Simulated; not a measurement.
# Ti2O (P-3m1): settings compared

Aim: see how the results for Ti2O move with the level of theory and the settings. Levels: PBEsol, PBEsol+U. Tasks: relaxation of cell and atoms.

Program: an electronic-structure code. These are calculated values, not measurements. Logs are shortened: lines on timing, memory, paths and dates and some standing lists are left out, and cuts for length are marked.

**1. The structure**

The structure is trigonal, space group P-3m1 (No. 164). The conventional cell has a = 2.919 Å, b = 2.919 Å, c = 4.713 Å, α = 90.00°, β = 90.00°, γ = 120.00°. Ti (site symmetry 3m) has 3 O at 2.14 Å as nearest neighbours. O (site symmetry -3m) is surrounded by 6 Ti at 2.14 Å.

**2. Relaxation of cell and atoms, PBEsol**

Input file input.yaml:

```yaml
crystal:
  lattice:
    - [2.9194, 0.0, 0.0]
    - [-1.4597, 2.5282745638, 0.0]
    - [0.0, 0.0, 4.713]
  atoms:
    - { symbol: Ti, position: [0.3333333333, 0.6666666667, 0.72126] }
    - { symbol: Ti, position: [0.6666666667, 0.3333333333, 0.27874] }
    - { symbol: O, position: [0.0, 0.0, 0.0] }
hamiltonian:
  xc: pbesol
  pseudopotentials: { kind: paw }
kpoints:
  mp_grid: { grid: [10, 10, 6] }
scf:
  occupations: { method: fermi_dirac, width: 0.05 }
output:
  forces: true
  stress: true
  eigenvalues: true
  write_density: true
  write_potential: true
  elf: true
  volumetric_format: npy
relax:
  f_tol: 0.01
  max_steps: 40
  cell: { stress_tol: 0.05 }
```

Potentials or basis: built-in PAW.

Run with:

```sh
dft run input.yaml --threads 2 --pin off --max-ram 5632MiB --backend cpu --events-out ev --progress --plain --runs-dir out
```

Log:

```text
Warning: RAYON_NUM_THREADS=2 ignored (pool sized by the plan → 2); use --threads N
Engine: dft, x86_64-unknown-linux-gnu
Pseudopotentials: kind: paw
Pseudopotential: Ti, paw, valence charge 12, recommended cutoff 420 eV (normal), Ti.paw
Pseudopotential: O, paw, valence charge 6, recommended cutoff 420 eV (normal), O.paw
Functional definition: PBEsol
  exchange = pbesol_x
  correlation = pbesol_c
Crystal: 3 atoms, lattice volume = 34.787 Å³
Basis set: ecut = 420 eV, 687 PW (Γ), exchange–correlation on 40×40×64 points (8 copies of the dense FFT grid, shifted against one another)
Bands: 19, of which v1, the nominal top of the filled ones, is band 15 counted from 1 (14 counted from 0)
Symmetry: 12 space group operations
Space group: P-3m1 (ITA 164), of the structure as read, at distance tolerance 3.3e-5 Å
k-points: 72 of 600
Non-local potential: Ti, projectors of the file, l = 0: 3, l = 1: 2, l = 2: 3, l = 3: 1
Non-local potential: O, projectors of the file, l = 0: 2, l = 1: 2, l = 2: 1
PAW form: soft (Blöchl's): semilocal exchange-correlation on the pseudo side does not see the compensation charge
PAW frozen core: Ti, regenerated for the run's functional, and the local potential with it (the file was generated under x = pbe(κ = 0.804, μ = 0.2195149727645171), c = pbe(β = 0.06672455060314922))
PAW frozen core: O, regenerated for the run's functional, and the local potential with it (the file was generated under x = pbe(κ = 0.804, μ = 0.2195149727645171), c = pbe(β = 0.06672455060314922))
PAW one-centre angular grid: Ti, 590 points (default); XC on 64 Gauss nodes
PAW one-centre angular grid: O, 110 points (default); XC on 64 Gauss nodes
Initial density: superposition of atomic densities (neutral atoms: chi_scale 0, normalization atom), corrected by the library's trained network
Initial wavefunctions: pseudopotential atomic-orbital guess
Functional: x = pbesol(κ = 0.804, μ = 0.12345679012345678), c = pbesol(β = 0.046)
SCF iter   1: F=—  HF=-5511.743041 eV  |F-HF|=—  |Δ(HF+E_count)|=         —  Δρ=1.37e-2  dr2=6.63e-2  ethr=1.77e-3  ⟨swp⟩=4.2  Hψ=5126  notcnv=0
preconditioner: auto → none  [metal: Δε(μ)=0.059 eV  Ē_g=8.074 eV  σ=0.050 eV  W_gap=0.29  n_scr=8 (ndim 8)  ℏωp=23.6 eV  f_vac=0.000  D(μ)=0.84/eV (n_scr^D=2)  sad-step TF]
SCF iter   2: F=—  HF=-5511.731168 eV  |F-HF|=—  |Δ(HF+E_count)|=   1.19e-2  Δρ=6.49e-3  dr2=2.14e-2  ethr=2.21e-4  ⟨swp⟩=2.0  Hψ=2212  notcnv=0
SCF iter   3: F=—  HF=-5511.726555 eV  |F-HF|=—  |Δ(HF+E_count)|=   4.61e-3  Δρ=1.51e-3  dr2=1.34e-3  ethr=7.12e-5  ⟨swp⟩=2.0  Hψ=2097  notcnv=0
SCF iter   4: F=—  HF=-5511.726215 eV  |F-HF|=—  |Δ(HF+E_count)|=   3.39e-4  Δρ=4.14e-4  dr2=4.85e-5  ethr=4.48e-6  ⟨swp⟩=2.0  Hψ=2138  notcnv=0
SCF iter   5: F=—  HF=-5511.726194 eV  |F-HF|=—  |Δ(HF+E_count)|=   2.15e-5  Δρ=1.36e-4  dr2=5.39e-6  ethr=1.62e-7  ⟨swp⟩=2.0  Hψ=2122  notcnv=0
SCF iter   6: F=-5511.726194 eV  HF=-5511.726194 eV  |F-HF|=1.46e-7  |Δ(HF+E_count)|=   2.98e-7  Δρ=2.90e-5  dr2=8.11e-8  ethr=3.33e-10  ⟨swp⟩=5.8  Hψ=8478  notcnv=0
SCF 1 converged in 6 iterations: F = -5511.726194 eV  dr2 = 8.11e-8
relax step   1: F+E_penalty+E_count = -5511.72619379 eV  Δ(F+E_penalty+E_count) = +0.000e0 eV  max|allowed force component| = 1.329e0 eV/Å  Δτ_max = 0.0000 Å  P = +4.438 GPa  Ω = 34.787 Å³  (6 SCF iters, dr2 threshold 1.00e-7 eV, accepted)
Crystal: 3 atoms, lattice volume = 36.494 Å³
Basis set: ecut = 420 eV, 701 PW (Γ), exchange–correlation on 40×40×64 points (8 copies of the dense FFT grid, shifted against one another)
Initial density: handed on by an earlier stage of this run
Initial wavefunctions: those handed on with the density
iter 1 solved again at ethr=1.35e-3 eV; its pass at ethr=3.10e-3 eV (dr2=4.06e-1 eV) is discarded
SCF iter   1: F=—  HF=-5511.900929 eV  |F-HF|=—  |Δ(HF+E_count)|=         —  Δρ=1.88e-2  dr2=4.09e-1  ethr=1.35e-3  ⟨swp⟩=1.0  Hψ=9535  notcnv=0
preconditioner: auto → Kerker (q_TF=auto, 2.641 Å⁻¹)  [metal: Δε(μ)=0.017 eV  Ē_g=8.304 eV  σ=0.050 eV  W_gap=0.08  n_scr=10 (ndim 8)  ℏωp=23.0 eV  f_vac=0.000  D(μ)=1.13/eV (n_scr^D=2)]
SCF iter   2: F=—  HF=-5511.846903 eV  |F-HF|=—  |Δ(HF+E_count)|=   5.40e-2  Δρ=1.10e-2  dr2=1.83e-1  ethr=1.35e-3  ⟨swp⟩=1.4  Hψ=1403  notcnv=0
[... 63 lines left out ...]
iter 4 did not close the SCF: its close was put off for the readings that it lacked (scf_convergence_deferred on its scf_iter line)
SCF iter   4: F=-5511.826981 eV  HF=-5511.826981 eV  |F-HF|=2.33e-10  |Δ(HF+E_count)|=   1.45e-8  Δρ=4.97e-6  dr2=3.90e-9  ethr=2.81e-10  ⟨swp⟩=2.8  Hψ=2247  notcnv=0
iter 5 did not close the SCF: its close was put off for the readings that it lacked (scf_convergence_deferred on its scf_iter line)
SCF iter   5: F=-5511.826981 eV  HF=-5511.826981 eV  |F-HF|=6.00e-11  |Δ(HF+E_count)|=  8.39e-10  Δρ=1.19e-6  dr2=1.76e-10  ethr=1.30e-11  ⟨swp⟩=2.3  Hψ=1982  notcnv=0
SCF iter   6: F=-5511.826981 eV  HF=-5511.826981 eV  |F-HF|=9.09e-13  |Δ(HF+E_count)|=  1.01e-10  Δρ=1.39e-7  dr2=3.07e-12  ethr=1.00e-12  ⟨swp⟩=4.0  Hψ=5809  notcnv=0
SCF 7 converged in 6 iterations: F = -5511.826981 eV  dr2 = 3.07e-12
relax step   7: F+E_penalty+E_count = -5511.82698057 eV  Δ(F+E_penalty+E_count) = +3.834e-5 eV  max|allowed force component| = 6.340e-6 eV/Å  Δτ_max = 0.0003 Å  P = +0.013 GPa  Ω = 35.669 Å³  energy of the carried Pulay correction = -5.044e-5 eV  (6 SCF iters, accepted)
iter 1 solved again at ethr=1.71e-8 eV; its pass at ethr=3.10e-3 eV (dr2=5.14e-6 eV) is discarded
SCF iter   1: F=—  HF=-5511.827081 eV  |F-HF|=—  |Δ(HF+E_count)|=         —  Δρ=6.30e-6  dr2=2.70e-9  ethr=1.71e-8  ⟨swp⟩=3.0  Hψ=8785  notcnv=0
preconditioner: auto → none  [metal: Δε(μ)=0.022 eV  Ē_g=8.262 eV  σ=0.050 eV  W_gap=0.11  n_scr=8 (ndim 8)  ℏωp=23.3 eV  f_vac=0.000  D(μ)=0.96/eV (n_scr^D=2)]
SCF iter   2: F=—  HF=-5511.827054 eV  |F-HF|=—  |Δ(HF+E_count)|=   2.70e-5  Δρ=2.93e-6  dr2=7.41e-10  ethr=9.00e-12  ⟨swp⟩=2.1  Hψ=2474  notcnv=0
SCF iter   3: F=—  HF=-5511.827054 eV  |F-HF|=—  |Δ(HF+E_count)|=  2.83e-10  Δρ=1.28e-6  dr2=7.51e-11  ethr=2.47e-12  ⟨swp⟩=2.0  Hψ=1622  notcnv=0
iter 4 did not close the SCF: its close was put off for the readings that it lacked (scf_convergence_deferred on its scf_iter line)
SCF iter   4: F=-5511.827054 eV  HF=-5511.827054 eV  |F-HF|=1.36e-11  |Δ(HF+E_count)|=  9.82e-11  Δρ=1.88e-7  dr2=1.56e-11  ethr=1.00e-12  ⟨swp⟩=2.2  Hψ=1769  notcnv=0
iter 5 did not close the SCF: its close was put off for the readings that it lacked (scf_convergence_deferred on its scf_iter line)
SCF iter   5: F=-5511.827054 eV  HF=-5511.827054 eV  |F-HF|=2.73e-12  |Δ(HF+E_count)|=  3.64e-12  Δρ=5.56e-8  dr2=1.34e-12  ethr=1.00e-12  ⟨swp⟩=1.0  Hψ=1368  notcnv=0
iter 6 did not close the SCF: its close was put off for the readings that it lacked (scf_convergence_deferred on its scf_iter line)
SCF iter   6: F=-5511.827054 eV  HF=-5511.827054 eV  |F-HF|=0.00e0  |Δ(HF+E_count)|=    0.00e0  Δρ=1.74e-8  dr2=3.50e-14  ethr=1.00e-12  ⟨swp⟩=1.0  Hψ=1368  notcnv=0
iter 7 did not close the SCF: its close was put off for the readings that it lacked (scf_convergence_deferred on its scf_iter line)
SCF iter   7: F=-5511.827054 eV  HF=-5511.827054 eV  |F-HF|=1.82e-12  |Δ(HF+E_count)|=  2.73e-12  Δρ=4.06e-9  dr2=7.34e-15  ethr=1.00e-12  ⟨swp⟩=1.0  Hψ=1368  notcnv=0
SCF iter   8: F=-5511.827054 eV  HF=-5511.827054 eV  |F-HF|=9.09e-13  |Δ(HF+E_count)|=  2.73e-12  Δρ=9.41e-10  dr2=2.22e-16  ethr=1.00e-12  ⟨swp⟩=2.0  Hψ=3492  notcnv=0
SCF 8 converged in 8 iterations: F = -5511.827054 eV  dr2 = 2.22e-16
relax step   8: F+E_penalty+E_count = -5511.82705421 eV  Δ(F+E_penalty+E_count) = -7.364e-5 eV  max|allowed force component| = 6.625e-8 eV/Å  Δτ_max = 0.0000 Å  P = +0.014 GPa  Ω = 35.669 Å³  stress off target by 1.64e-2 GPa  SCF on the basis re-selected at this cell (its energy is not comparable with the rows above)  (8 SCF iters)
basis re-selected at this cell: Δ(F+E_penalty+E_count) = -7.364e-5 eV, ΔP = +0.001 GPa vs the last step (what re-selecting the basis moved, of the pressure what is left beyond the Pulay correction that the steps carried, after the strain that the cell walked since its last selection, with what the two solves' SCF thresholds leave and, on support functions, any second-order correction that the steps lacked; it is no measure of the basis error at this ecutwfc). This SCF's stress stands 1.64e-2 GPa from its target on what of the cell is left free (relax.cell.stress_tol is 5.00e-2 GPa) and its largest allowed force component is 6.63e-8 eV/Å (relax.f_tol is 1.00e-2 eV/Å): within both
SCF converged after 8 iterations
Free energy (F): -5511.827054 eV
Harris-Foulkes:  -5511.827054 eV  (|F-HF|=9.09e-13)
Internal energy: -5511.818928 eV  (E = F + TS)
E sigma→0 (E₀):  -5511.822991 eV
Entropy (-TS):   -0.008126 eV (-2.709 meV/atom)
Fermi energy:    15.563061 eV
--- Per-component energies (eV) ---
  E_band       = -253.184671
  E_kinetic    = 723.942347
  E_local      = -1749.592624  (includes V_loc(G=0)·N_el)
  E_nonlocal   = 65.883852
  E_hartree    = 711.249927
  E_xc         = -268.600942
  E_vxc        = -339.738267  (∫ρ·V_xc dr)
  E_paw        = -2197.178302  (= ΣΔE_a)
  E_vpaw       = -376.182417  (= ΣTr[D̂ρ^β])
  E_aug_tail   = 0.002584  (compensation charges beyond the density's cutoff)
  E_ewald      = -2797.839828
  E_core_change = 0.314057  (= ΣΔE_core)
  E_smearing   = -0.008126  (= −TS)
  E_closure    = 0.000000  (closes the sum)
  Σ components = -5511.827054   (vs F -5511.827054, Δ=0.00e0)
--- Forces (eV/Å), atoms counted from 1 ---
  atom   1  Ti     0.00000000    -0.00000000    -0.00000007
  atom   2  Ti    -0.00000000     0.00000000     0.00000007
  atom   3  O      0.00000000     0.00000000     0.00000000
  max |Σ_I F_I| component: 4.63e-18 eV/Å
--- Stress (GPa, compression-positive) ---
        0.016429      -0.000000       0.000000
       -0.000000       0.016429       0.000000
        0.000000       0.000000       0.009855
  P = ⅓ Tr σ = 0.0142 GPa (0.142 kbar)
--- Band table (eV; the first three rows and the last of 72) ---
  k-point 0: bands = ["-41.3707", "-41.2318", "-18.1739", "-17.4780", "-17.4780", "-17.3884", "-17.3884", "-17.3612", "-5.6724", "7.6496", "9.1858", "9.1858", "11.9032", "15.5456", "15.7512", "16.1290", "16.1290", "16.5963", "16.5963"]
  k-point 1: bands = ["-41.3621", "-41.2407", "-18.1225", "-17.4733", "-17.4733", "-17.4190", "-17.3932", "-17.3932", "-5.6562", "7.5436", "9.1689", "9.1689", "12.2208", "15.1041", "15.9943", "15.9943", "16.1986", "16.6079", "16.6079"]
  k-point 2: bands = ["-41.3390", "-41.2642", "-17.9801", "-17.5741", "-17.4614", "-17.4614", "-17.4050", "-17.4050", "-5.6238", "7.3539", "9.1360", "9.1360", "12.9999", "14.5789", "15.7396", "15.7396", "16.6418", "17.1014", "17.1014"]
  k-point 71: bands = ["-41.2199", "-41.2156", "-17.9652", "-17.9395", "-17.8060", "-17.7880", "-17.4744", "-17.4673", "-5.2005", "7.5475", "7.9159", "8.4800", "14.2840", "14.7642", "14.8226", "16.3984", "16.4998", "17.2487", "18.3178"]
--- Relaxed structure (6 steps of the walk, 6 accepted, 2 SCFs on fresh bases) ---
  F+E_penalty+E_count = -5511.82705421 eV   max|allowed force component| = 6.625e-8 eV/Å   (the final SCF, on the basis selected at the relaxed cell)
  cell:  # Å, volume = 35.6691 Å³
    - [2.9530531993001414, -4.5930135711902336e-33, 5.109536392821139e-18]
    - [-1.4765265996500707, 2.5574190893208337, -2.55476819641057e-18]
    - [8.248696656643669e-18, -2.963038081342609e-33, 4.723014845992636]
  atoms:
    - { symbol: Ti, position: [0.33333333333333326, 0.6666666666666665, 0.7374642633963907] }
    - { symbol: Ti, position: [0.6666666666666665, 0.33333333333333326, 0.2625357366036094] }
    - { symbol: O, position: [-1.5964263657292843e-34, -3.636858972810149e-36, 0.0] }
```

Run time: 10 s. Hardware: 2 threads of AMD EPYC 7R43 (Zen 3), shared host; peak memory 0.42 GiB.

Results:

```
Free energy                            : -5511.8271 eV
Relaxed volume                         : 11.89 Å³/atom
Relaxed cell                           : a = 2.953 Å, b = 2.953 Å, c = 4.723 Å, α = 90.00°, β = 90.00°, γ = 120.00°
Space group after relaxing (to 0.05 Å) : P-3m1 (No. 164)
Energy gained by relaxing              : 33.6 meV/atom
Ionic steps                            : 8
Pressure after relaxing                : 0.0 GPa
Band gap on the k mesh                 : none (metal or under the smearing width)
```

The path:
```csv
step,energy change (eV),largest force (eV/Å),volume (Å³)
1,0.0000,1.3294,34.79
2,-0.0679,0.0809,36.49
3,-0.0977,0.0048,35.72
4,-0.0986,0.0169,35.65
5,-0.0986,0.0020,35.65
6,-0.1008,0.0017,35.65
7,-0.1008,0.0000,35.67
8,-0.1009,0.0000,35.67
```

Final structure:
```cif
data_structure
_symmetry_space_group_name_H-M 'P 1'
_symmetry_Int_Tables_number 1
_cell_length_a 2.9531
_cell_length_b 2.9531
_cell_length_c 4.7230
_cell_angle_alpha 90.000
_cell_angle_beta 90.000
_cell_angle_gamma 120.000
_cell_volume 35.67
loop_
_atom_site_label
_atom_site_type_symbol
_atom_site_fract_x
_atom_site_fract_y
_atom_site_fract_z
_atom_site_occupancy
Ti1 Ti 0.33333 0.66667 0.73746 1
Ti2 Ti 0.66667 0.33333 0.26254 1
O1 O 0.00000 0.00000 0.00000 1
```

Levels at points of the mesh, in eV from the Fermi level:
| k point | band 12 | band 13 | band 14 | band 15 | band 16 | band 17 | band 18 | band 19 |
| --- | --- | --- | --- | --- | --- | --- | --- | --- |
| (0.00, 0.00, 0.00) | -6.38 | -3.66 | -0.02 | 0.19 | 0.57 | 0.57 | 1.03 | 1.03 |
| (0.00, 0.00, -0.50) | -6.44 | -1.77 | -1.57 | 0.07 | 0.07 | 1.28 | 2.03 | 2.03 |
| (0.00, -0.50, 0.00) | -6.77 | -2.70 | -1.31 | -0.51 | 1.31 | 1.78 | 2.91 | 2.91 |
| (0.00, -0.50, -0.50) | -6.70 | -1.70 | -1.24 | -0.61 | -0.16 | 1.09 | 2.67 | 2.88 |

Caveat: the plane-wave basis is chosen anew once the cell has moved, so the energies of steps on either side of that aren't comparable; the pressure holds a Pulay correction of +0.4 GPa for the finite cutoff; semilocal functionals often make such compounds metallic where correlation or magnetic order opens a gap, which also shifts bond lengths; the PAW data sets come from PBE, with cores solved anew for the run's functional, which leaves a small shift of forces and pressure. Zero-point motion and thermal expansion aren't in these numbers.

**3. Relaxation of cell and atoms, PBEsol+U**

input.yaml, as its differences from that of step 2:

```diff
@@ -12,2 +12,3 @@
   pseudopotentials: { kind: paw }
+  hubbard: { sites: [{ species: Ti, l: d, u_eff: 1.0 }] }
 kpoints:
@@ -20,6 +21,2 @@
   eigenvalues: true
-  write_density: true
-  write_potential: true
-  elf: true
-  volumetric_format: npy
 relax:
```

Potentials or basis: built-in PAW.

Run with:

```sh
dft run input.yaml --threads 2 --pin off --max-ram 5632MiB --backend cpu --events-out ev --progress --plain --runs-dir out
```

Run time: 15 s. Hardware: 2 threads of AMD EPYC 7R43 (Zen 3), shared host; peak memory 0.47 GiB.

It converged, with:

* Free energy: -5509.7770 eV
* Relaxed volume: 11.96 Å³/atom
* Relaxed cell: a = 2.955 Å, b = 2.955 Å, c = 4.743 Å, α = 90.00°, β = 90.00°, γ = 120.00°
* Space group after relaxing (to 0.05 Å): P-3m1 (No. 164)
* Energy gained by relaxing: 33.4 meV/atom
* Ionic steps: 8
* Pressure after relaxing: 0.0 GPa
* Band gap on the k mesh: none (metal or under the smearing width)

The path:
```csv
step,energy change (eV),largest force (eV/Å),volume (Å³)
1,0.0000,1.2906,34.79
2,-0.0674,0.1508,36.71
3,-0.0957,0.0211,36.02
4,-0.0973,0.0191,35.82
5,-0.0973,0.0011,35.84
6,-0.1001,0.0008,35.84
7,-0.1001,0.0014,35.87
8,-0.1001,0.0012,35.87
```

Final structure:
```cif
data_structure
_symmetry_space_group_name_H-M 'P 1'
_symmetry_Int_Tables_number 1
_cell_length_a 2.9550
_cell_length_b 2.9550
_cell_length_c 4.7433
_cell_angle_alpha 90.000
_cell_angle_beta 90.000
_cell_angle_gamma 120.000
_cell_volume 35.87
loop_
_atom_site_label
_atom_site_type_symbol
_atom_site_fract_x
_atom_site_fract_y
_atom_site_fract_z
_atom_site_occupancy
Ti1 Ti 0.33333 0.66667 0.73637 1
Ti2 Ti 0.66667 0.33333 0.26363 1
O1 O 0.00000 0.00000 0.00000 1
```

Levels at points of the mesh, in eV from the Fermi level:
| k point | band 13 | band 14 | band 15 | band 16 | band 17 | band 18 |
| --- | --- | --- | --- | --- | --- | --- |
| (0.00, 0.00, 0.00) | -3.83 | -0.10 | 0.14 | 0.56 | 0.56 | 1.10 |
| (0.00, 0.00, -0.50) | -1.92 | -1.65 | 0.11 | 0.11 | 1.22 | 2.00 |
| (0.00, -0.50, 0.00) | -2.65 | -1.32 | -0.55 | 1.27 | 1.80 | 2.84 |
| (0.00, -0.50, -0.50) | -1.70 | -1.24 | -0.63 | -0.23 | 1.11 | 2.69 |

Eigenvalues of the final occupation matrices:
| site | spin | trace | eigenvalues |
| --- | --- | --- | --- |
| site 1 | 1 | 1.45 | 0.25 0.25 0.30 0.30 0.34 |
| site 2 | 1 | 1.45 | 0.25 0.25 0.30 0.30 0.34 |

Caveat: the plane-wave basis is chosen anew once the cell has moved, so the energies of steps on either side of that aren't comparable; the pressure holds a Pulay correction of +0.4 GPa for the finite cutoff; U without spin polarisation on a metal has little footing; the PAW data sets come from PBE, with cores solved anew for the run's functional, which leaves a small shift of forces and pressure. Zero-point motion and thermal expansion aren't in these numbers.

**4. Relaxation of cell and atoms, PBEsol+U**

input.yaml, as its differences from that of step 3:

```diff
@@ -12,3 +12,3 @@
   pseudopotentials: { kind: paw }
-  hubbard: { sites: [{ species: Ti, l: d, u_eff: 1.0 }] }
+  hubbard: { sites: [{ species: Ti, l: d, u_eff: 2.0 }] }
 kpoints:
```

Run with:

```sh
dft run input.yaml --threads 2 --pin off --max-ram 5632MiB --backend cpu --events-out ev --progress --plain --runs-dir out
```

It took 14 s on 2 threads of AMD EPYC 7R43 (Zen 3), shared host; peak memory 0.45 GiB.

The run converged. Its results:

```yaml
Free_energy: -5507.7400 eV
Relaxed_volume: 12.03 Å³/atom
Relaxed_cell: a = 2.957 Å, b = 2.957 Å, c = 4.765 Å, α = 90.00°, β = 90.00°, γ = 120.00°
Space_group_after_relaxing_to_0.05_Å: P-3m1 (No. 164)
Energy_gained_by_relaxing: 34.2 meV/atom
Ionic_steps: 8
Pressure_after_relaxing: 0.0 GPa
Band_gap_on_the_k_mesh: none (metal or under the smearing width)
```

The path:
| step | energy change (eV) | largest force (eV/Å) | volume (Å³) |
| --- | --- | --- | --- |
| 1 | 0.0000 | 1.2527 | 34.79 |
| 2 | -0.0694 | 0.2153 | 36.94 |
| 3 | -0.0971 | 0.0235 | 36.30 |
| 4 | -0.0991 | 0.0175 | 35.96 |
| 5 | -0.0992 | 0.0044 | 36.05 |
| 6 | -0.1026 | 0.0039 | 36.05 |
| 7 | -0.1025 | 0.0005 | 36.08 |
| 8 | -0.1026 | 0.0002 | 36.08 |

Final structure:
```xyz
3
Lattice="2.9568 0.0000 0.0000 -1.4784 2.5606 0.0000 0.0000 0.0000 4.7650" Properties=species:S:1:pos:R:3 pbc="T T T"
Ti    0.0000    1.7071    3.5038
Ti    1.4784    0.8535    1.2611
O     0.0000    0.0000    0.0000
```

Levels at points of the mesh, in eV from the Fermi level:
```
             k point  band 13  band 14  band 15  band 16  band 17  band 18
  (0.00, 0.00, 0.00)    -4.01    -0.18     0.08     0.55     0.55     1.18
 (0.00, 0.00, -0.50)    -2.07    -1.74     0.14     0.14     1.14     1.97
 (0.00, -0.50, 0.00)    -2.60    -1.34    -0.60     1.22     1.83     2.78
(0.00, -0.50, -0.50)    -1.70    -1.23    -0.64    -0.29     1.14     2.71
```

Eigenvalues of the final occupation matrices:
```
  site  spin  trace               eigenvalues
site 1     1   1.43  0.24 0.24 0.30 0.30 0.35
site 2     1   1.43  0.24 0.24 0.30 0.30 0.35
```

Caveat: the plane-wave basis is chosen anew once the cell has moved, so the energies of steps on either side of that aren't comparable; the pressure holds a Pulay correction of +0.4 GPa for the finite cutoff; U without spin polarisation on a metal has little footing; the PAW data sets come from PBE, with cores solved anew for the run's functional, which leaves a small shift of forces and pressure. Zero-point motion and thermal expansion aren't in these numbers.

[end of part 1 of 2]
